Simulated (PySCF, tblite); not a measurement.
# C4H8B2: geometry, infrared bands and NMR shifts

What infrared bands and NMR shifts should C4H8B2 (`BC#CBCC`) show?

Computed with tblite 0.8.0 and PySCF 2.14.0, with density-fitted response routines of our own, on a single molecule in the gas phase. Atoms count from 0, in the outputs and in this text.

## (1) The starting structure

14 atoms, charge 0, multiplicity 1; geometry from: force field or distance geometry start.

Bonds of the start (Å): B0–C1 1.56, C1–C2 1.22, C2–B3 1.53, B3–C4 1.56, C4–C5 1.50, B0–H6 1.19, B0–H7 1.20, B3–H8 1.21, C4–H9 1.11, C4–H10 1.13, C5–H11 1.11, C5–H12 1.10, C5–H13 1.12.

## (2) Geometry optimisation with GFN2-xTB

What the job is given:

```
{"job": {"kind": "relax", "xc": "GFN2-xTB", "basis": "xTB"}, "charge": 0, "multiplicity": 1}
B      3.297700     0.937300    -0.227100
C      2.002900     0.150700     0.123400
C      1.013300    -0.488000     0.439700
B     -0.239800    -1.280100     0.816400
C     -1.640600    -0.587400     0.882800
C     -1.817500     0.522500    -0.117400
H      4.275000     0.350300    -0.570800
H      3.362600     2.046900     0.228500
H     -0.160400    -2.431100     1.178200
H     -1.887600    -0.269600     1.917500
H     -2.416800    -1.365300     0.614500
H     -2.286100     0.089000    -1.028900
H     -0.911000     1.113000    -0.313100
H     -2.592200     1.211400     0.314100
```

Started as:

```
> OMP_NUM_THREADS=1 python probes_run.py task.json out
```

This one command runs all jobs of the session in turn.

Log:

```text
step      E/eV     max force
  0    -408.49121    2.022
  1    -408.63240    1.885
  2    -408.68377    2.133
  3    -408.75691    0.541
  4    -408.79535    0.508
  5    -408.80940    0.334
  6    -408.82185    0.256
  7    -408.83576    0.306
  8    -408.84735    0.345
  9    -408.85549    0.222
 10    -408.86204    0.190
 11    -408.86884    0.213
 12    -408.87507    0.222
 13    -408.87953    0.153
 14    -408.88314    0.146
 15    -408.88771    0.209
 16    -408.89356    0.261
 17    -408.89900    0.222
 18    -408.90334    0.178
 19    -408.90740    0.190
 20    -408.91214    0.225
 21    -408.91925    0.311
 22    -408.92894    0.301
 23    -408.93999    0.255
 24    -408.95041    0.223
 25    -408.95969    0.270
 26    -408.96788    0.271
 27    -408.96748    0.412
 28    -408.97859    0.210
 29    -408.98277    0.176
 30    -408.99222    0.173
 31    -408.99719    0.216
 32    -409.00505    0.282
 33    -409.01117    0.168
 34    -409.01629    0.141
 35    -409.01893    0.128
 36    -409.02157    0.135
 37    -409.02403    0.127
 38    -409.02583    0.140
 39    -409.02709    0.111
 40    -409.02816    0.086
 41    -409.02967    0.090
 42    -409.03078    0.093
 43    -409.03187    0.088
 44    -409.03254    0.078
 45    -409.03331    0.072
 46    -409.03420    0.083
 47    -409.03499    0.065
 48    -409.03554    0.061
 49    -409.03603    0.065
 50    -409.03656    0.057
 51    -409.03712    0.060
 52    -409.03755    0.050
 53    -409.03786    0.053
 54    -409.03811    0.047
 55    -409.03844    0.054
 56    -409.03876    0.054
 57    -409.03907    0.038
 58    -409.03929    0.037
 59    -409.03949    0.033
 60    -409.03973    0.037
 61    -409.03998    0.039
 62    -409.04018    0.036
 63    -409.04033    0.035
 64    -409.04045    0.029
 65    -409.04056    0.025
 66    -409.04068    0.025
 67    -409.04078    0.024
 68    -409.04089    0.028
 69    -409.04098    0.025
 70    -409.04106    0.023
 71    -409.04113    0.022
 72    -409.04120    0.025
 73    -409.04129    0.026
 74    -409.04140    0.025
 75    -409.04151    0.026
 76    -409.04161    0.025
 77    -409.04168    0.025
 78    -409.04177    0.021
 79    -409.04188    0.026
 80    -409.04198    0.025
 81    -409.04205    0.021
 82    -409.04211    0.022
 83    -409.04222    0.024
 84    -409.04242    0.031
 85    -409.04271    0.039
 86    -409.04301    0.048
 87    -409.04329    0.045
 88    -409.04364    0.048
 89    -409.04406    0.067
 90    -409.04434    0.083
 91    -409.04494    0.068
 92    -409.04548    0.080
 93    -409.04598    0.066
 94    -409.04693    0.113
 95    -409.04815    0.100
 96    -409.04804    0.101
 97    -409.04884    0.049
 98    -409.04896    0.045
 99    -409.04910    0.031
100    -409.04919    0.024
101    -409.04927    0.018
102    -409.04930    0.012
103    -409.04931    0.010
```

Relaxation path: (not every step is listed)

```
step  energy from step 0 (eV)  largest force (eV/Å)
   0                   0.0000                2.0222
   1                  -0.1412                1.8854
   2                  -0.1926                2.1331
   3                  -0.2657                0.5412
   4                  -0.3041                0.5079
   5                  -0.3182                0.3343
   6                  -0.3306                0.2562
   7                  -0.3445                0.3061
   8                  -0.3561                0.3451
  17                  -0.4078                0.2217
  26                  -0.4767                0.2711
  35                  -0.5277                0.1275
  44                  -0.5413                0.0781
  53                  -0.5466                0.0529
  62                  -0.5490                0.0362
  71                  -0.5499                0.0216
  80                  -0.5508                0.0252
  89                  -0.5528                0.0672
  98                  -0.5577                0.0448
  99                  -0.5579                0.0313
 100                  -0.5580                0.0236
 101                  -0.5581                0.0179
 102                  -0.5581                0.0124
 103                  -0.5581                0.0096
```

Distances of close pairs at the start and the end, largest changes first:

| bond | before (Å) | after (Å) | change (Å) |
| --- | --- | --- | --- |
| B0–C1 | 1.555 | 1.482 | -0.073 |
| C2–B3 | 1.530 | 1.486 | -0.043 |
| C4–H10 | 1.131 | 1.094 | -0.037 |
| B3–H8 | 1.209 | 1.173 | -0.036 |
| C5–H13 | 1.123 | 1.089 | -0.034 |
| B0–H7 | 1.201 | 1.170 | -0.031 |
| C5–H11 | 1.113 | 1.088 | -0.025 |
| C4–C5 | 1.505 | 1.529 | +0.024 |

The final coordinates are the input of the step that follows.

## (3) Infrared spectrum with GFN2-xTB

What the job is given:

```
{"job": {"kind": "ir", "xc": "GFN2-xTB", "basis": "xTB"}, "charge": 0, "multiplicity": 1}
B      3.148962     0.838366    -0.283914
C      1.970995     0.076659     0.194451
C      0.990035    -0.541122     0.592087
B     -0.224206    -1.250654     1.072955
C     -1.662430    -0.648804     0.801296
C     -1.716826     0.599147    -0.079977
H      3.591736     0.616213    -1.344001
H      3.617725     1.662667     0.402197
H     -0.116855    -2.252723     1.672853
H     -2.116842    -0.417388     1.770936
H     -2.303534    -1.422120     0.366925
H     -1.302357     0.389599    -1.064060
H     -1.135182     1.404760     0.363451
H     -2.741897     0.944927    -0.207340
```

Log:

```text
mode    cm-1     km/mol
  1      56.1      1.04
  2      74.3      0.09
  3     155.7      0.01
  4     199.7      0.50
  5     209.8      0.03
  6     258.8      0.06
  7     327.0      0.29
  8     327.7      0.19
  9     506.9      2.74
 10     587.4      1.13
 11     739.4     20.13
 12     749.5    110.16
 13     788.6    151.72
 14     802.8     16.82
 15     847.2      5.02
 16     965.2     12.20
 17     988.3     36.66
 18    1044.4     13.58
 19    1102.6      3.29
 20    1148.6      5.14
 21    1230.1      3.09
 22    1270.7    153.98
 23    1303.5     12.81
 24    1419.1      0.07
 25    1457.7      7.28
 26    1508.8      2.07
 27    1510.8      2.24
 28    2140.4      0.89
 29    2614.1    168.40
 30    2623.7    116.31
 31    2655.3    108.88
 32    2928.0     37.31
 33    2956.2     36.51
 34    3012.1     61.63
 35    3028.2     50.24
 36    3035.3     20.64
```

Which atoms move in the most intense modes:

```csv
cm⁻¹,km/mol,atoms
750,110.2,"B3 32 %, H8 22 %, C4 10 %"
789,151.7,"H7 34 %, H6 34 %, B0 27 %"
1271,154.0,"B3 32 %, B0 22 %, C2 16 %, C1 15 %"
2614,168.4,H8 89 %
2624,116.3,"H7 51 %, H6 42 %"
2655,108.9,"H6 49 %, H7 40 %, B0 11 %"
3012,61.6,H13 89 %
3028,50.2,"H11 49 %, H12 42 %"
```

## (4) NMR shieldings: PBE0/pcSseg-1

Settings changed since step 3:

```diff
@@ -1,2 +1,2 @@
-{"job": {"kind": "ir", "xc": "GFN2-xTB", "basis": "xTB"}, "charge": 0, "multiplicity": 1}
+{"job": {"kind": "nmr", "xc": "PBE0", "basis": "pcSseg-1"}, "charge": 0, "multiplicity": 1}
 B      3.148962     0.838366    -0.283914
```

Level: GIAO PBE0/pcSseg-1 NMR shielding, non-relativistic, gas phase.

Log:

```text
coarse grid: 11480 points
cycle   1  E = -206.4992412883  dE =  4.082e-01  |g| = 3.634e-01  |ddm| = 3.201e+00
cycle   2  E = -206.4954991789  dE =  3.742e-03  |g| = 3.926e-01  |ddm| = 7.735e-01
cycle   3  E = -206.5364188134  dE = -4.092e-02  |g| = 5.979e-02  |ddm| = 4.050e-01
cycle   4  E = -206.5367257770  dE = -3.070e-04  |g| = 5.259e-02  |ddm| = 8.054e-02
cycle   5  E = -206.5374559035  dE = -7.301e-04  |g| = 7.641e-03  |ddm| = 3.871e-02
cycle   6  E = -206.5374715132  dE = -1.561e-05  |g| = 1.909e-03  |ddm| = 7.474e-03
cycle   7  E = -206.5374724532  dE = -9.401e-07  |g| = 5.059e-04  |ddm| = 2.127e-03
final grid: 110224 points
cycle   8  E = -206.5719367482  dE = -3.409e-05  |g| = 6.591e-03  |ddm| = 3.076e-02
cycle   9  E = -206.5719343256  dE =  2.423e-06  |g| = 7.394e-03  |ddm| = 1.349e-02
cycle  10  E = -206.5719484777  dE = -1.415e-05  |g| = 1.010e-03  |ddm| = 6.979e-03
cycle  11  E = -206.5719486957  dE = -2.180e-07  |g| = 5.317e-04  |ddm| = 1.037e-03
cycle  12  E = -206.5719487710  dE = -7.524e-08  |g| = 6.095e-05  |ddm| = 3.965e-04
cycle  13  E = -206.5719487721  dE = -1.141e-09  |g| = 1.758e-05  |ddm| = 8.456e-05
cycle  14  E = -206.5719487722  dE = -9.049e-11  |g| = 6.055e-06  |ddm| = 2.418e-05
converged SCF energy = -206.5719487722

GIAO shielding tensors (ppm)
atom      isotropic    diamagn.    paramagn.     s11        s22        s33       span
  0 B       41.895     197.818    -155.924    -19.310      4.566    140.429    159.739
  1 C       15.041     259.885    -244.844    -60.862    -35.777    141.763    202.625
  2 C        8.739     259.841    -251.103    -67.435    -24.319    117.970    185.405
  3 B       35.919     194.550    -158.631    -36.177     19.054    124.879    161.056
  4 C      161.490     251.358     -89.868    130.940    167.554    185.976     55.036
  5 C      173.808     249.199     -75.391    164.858    172.608    183.958     19.099
  6 H       24.950      30.280      -5.330     20.580     26.586     27.684      7.104
  7 H       24.950      29.894      -4.944     20.579     26.599     27.670      7.091
  8 H       24.685      28.819      -4.134     20.483     26.392     27.180      6.697
  9 H       30.294      29.254       1.040     25.518     29.102     36.262     10.744
 10 H       30.027      29.663       0.364     25.274     29.034     35.774     10.500
 11 H       30.482      32.755      -2.274     26.966     28.588     35.891      8.924
 12 H       30.357      32.563      -2.207     26.622     28.836     35.612      8.989
 13 H       30.510      29.689       0.821     25.510     28.652     37.368     11.857
```

Wall time 27 s (1 thread of Arm Neoverse V1, shared host); peak memory 0.68 GiB.

Shifts follow as δ = σ(reference) − σ, with reference shieldings (ppm) from runs at the same level and on the same kind of geometry: 1H TMS 31.72, 13C TMS 186.9, 11B BF3·OEt2 100.1. The references are single molecules in the gas phase. Atoms listed in one row are averaged.

```
        atoms                         environment  σ (ppm)  δ (ppm)  δ scaled to CDCl3
           C2                       alkyne carbon      8.7    178.2              172.0
           C1                       alkyne carbon     15.0    171.9              165.8
           C4                 sp3 CH2 bonded to B    161.5     25.4               22.9
           C5                       methyl carbon    173.8     13.1               10.9
           H8   hydrogen on a boron bonded to 2 C    24.68     7.03                  –
       H6, H7     hydrogen on a boron bonded to C    24.95     6.77                  –
      H9, H10  hydrogen on an sp3 CH2 bonded to B    30.16     1.56               1.57
H11, H12, H13         hydrogen on a methyl carbon    30.45     1.27               1.30
           B3              boron bonded to 2 C, H     35.9     64.1                  –
           B0              boron bonded to C, 2 H     41.9     58.2                  –
```

The scaled column applies a straight-line fit of computed shieldings to shifts measured in CDCl3 (root-mean-square error 0.16 ppm for H, 1.9 ppm for C).

Charges from the same density, by scheme (e):

```
atoms  Mulliken    IAO  Hirshfeld  ESP fit
   B0      0.15  -0.01       0.14     0.33
   C1     -0.17  -0.08      -0.07    -0.17
   C2     -0.18  -0.07      -0.06    -0.15
   B3      0.34   0.12       0.16     0.28
   C4     -0.50  -0.39      -0.13     0.04
   C5     -0.27  -0.41      -0.12    -0.14
```

Mayer bond orders: B0–C1 1.22, C1–C2 2.24, C2–B3 1.15, B3–C4 0.97, C4–C5 1.07.

## (5) What came out

| quantity | value |
| --- | --- |
| strongest single infrared mode (GFN2-xTB) | 2614 cm⁻¹, 168 km/mol |
| zero-point energy (GFN2-xTB) | 66.6 kcal/mol |
| 13C shifts against TMS (PBE0/pcSseg-1) | 178.2, 171.9, 25.4, 13.1 ppm |
| 1H shifts against TMS (PBE0/pcSseg-1, means over atoms taken as alike) | 7.03, 6.77, 1.56, 1.27 ppm |
| 11B shifts against BF3·OEt2 (PBE0/pcSseg-1) | 64.1, 58.2 ppm |

Over 103 steps the energy fell by 0.558 eV; of the close pairs, B0–C1 changed most, 1.555 to 1.482 Å. All 36 modes are real, so the xTB geometry is a minimum. The strongest single mode, at 2614 cm⁻¹, moves mainly H8. GFN2-xTB is a fitted tight-binding method: band positions and strengths are rough. Its intensities can rank the bands wrongly. At PBE0/pcSseg-1: Shielding is most anisotropic at C1 (span 203 ppm, paramagnetic term -245 ppm).
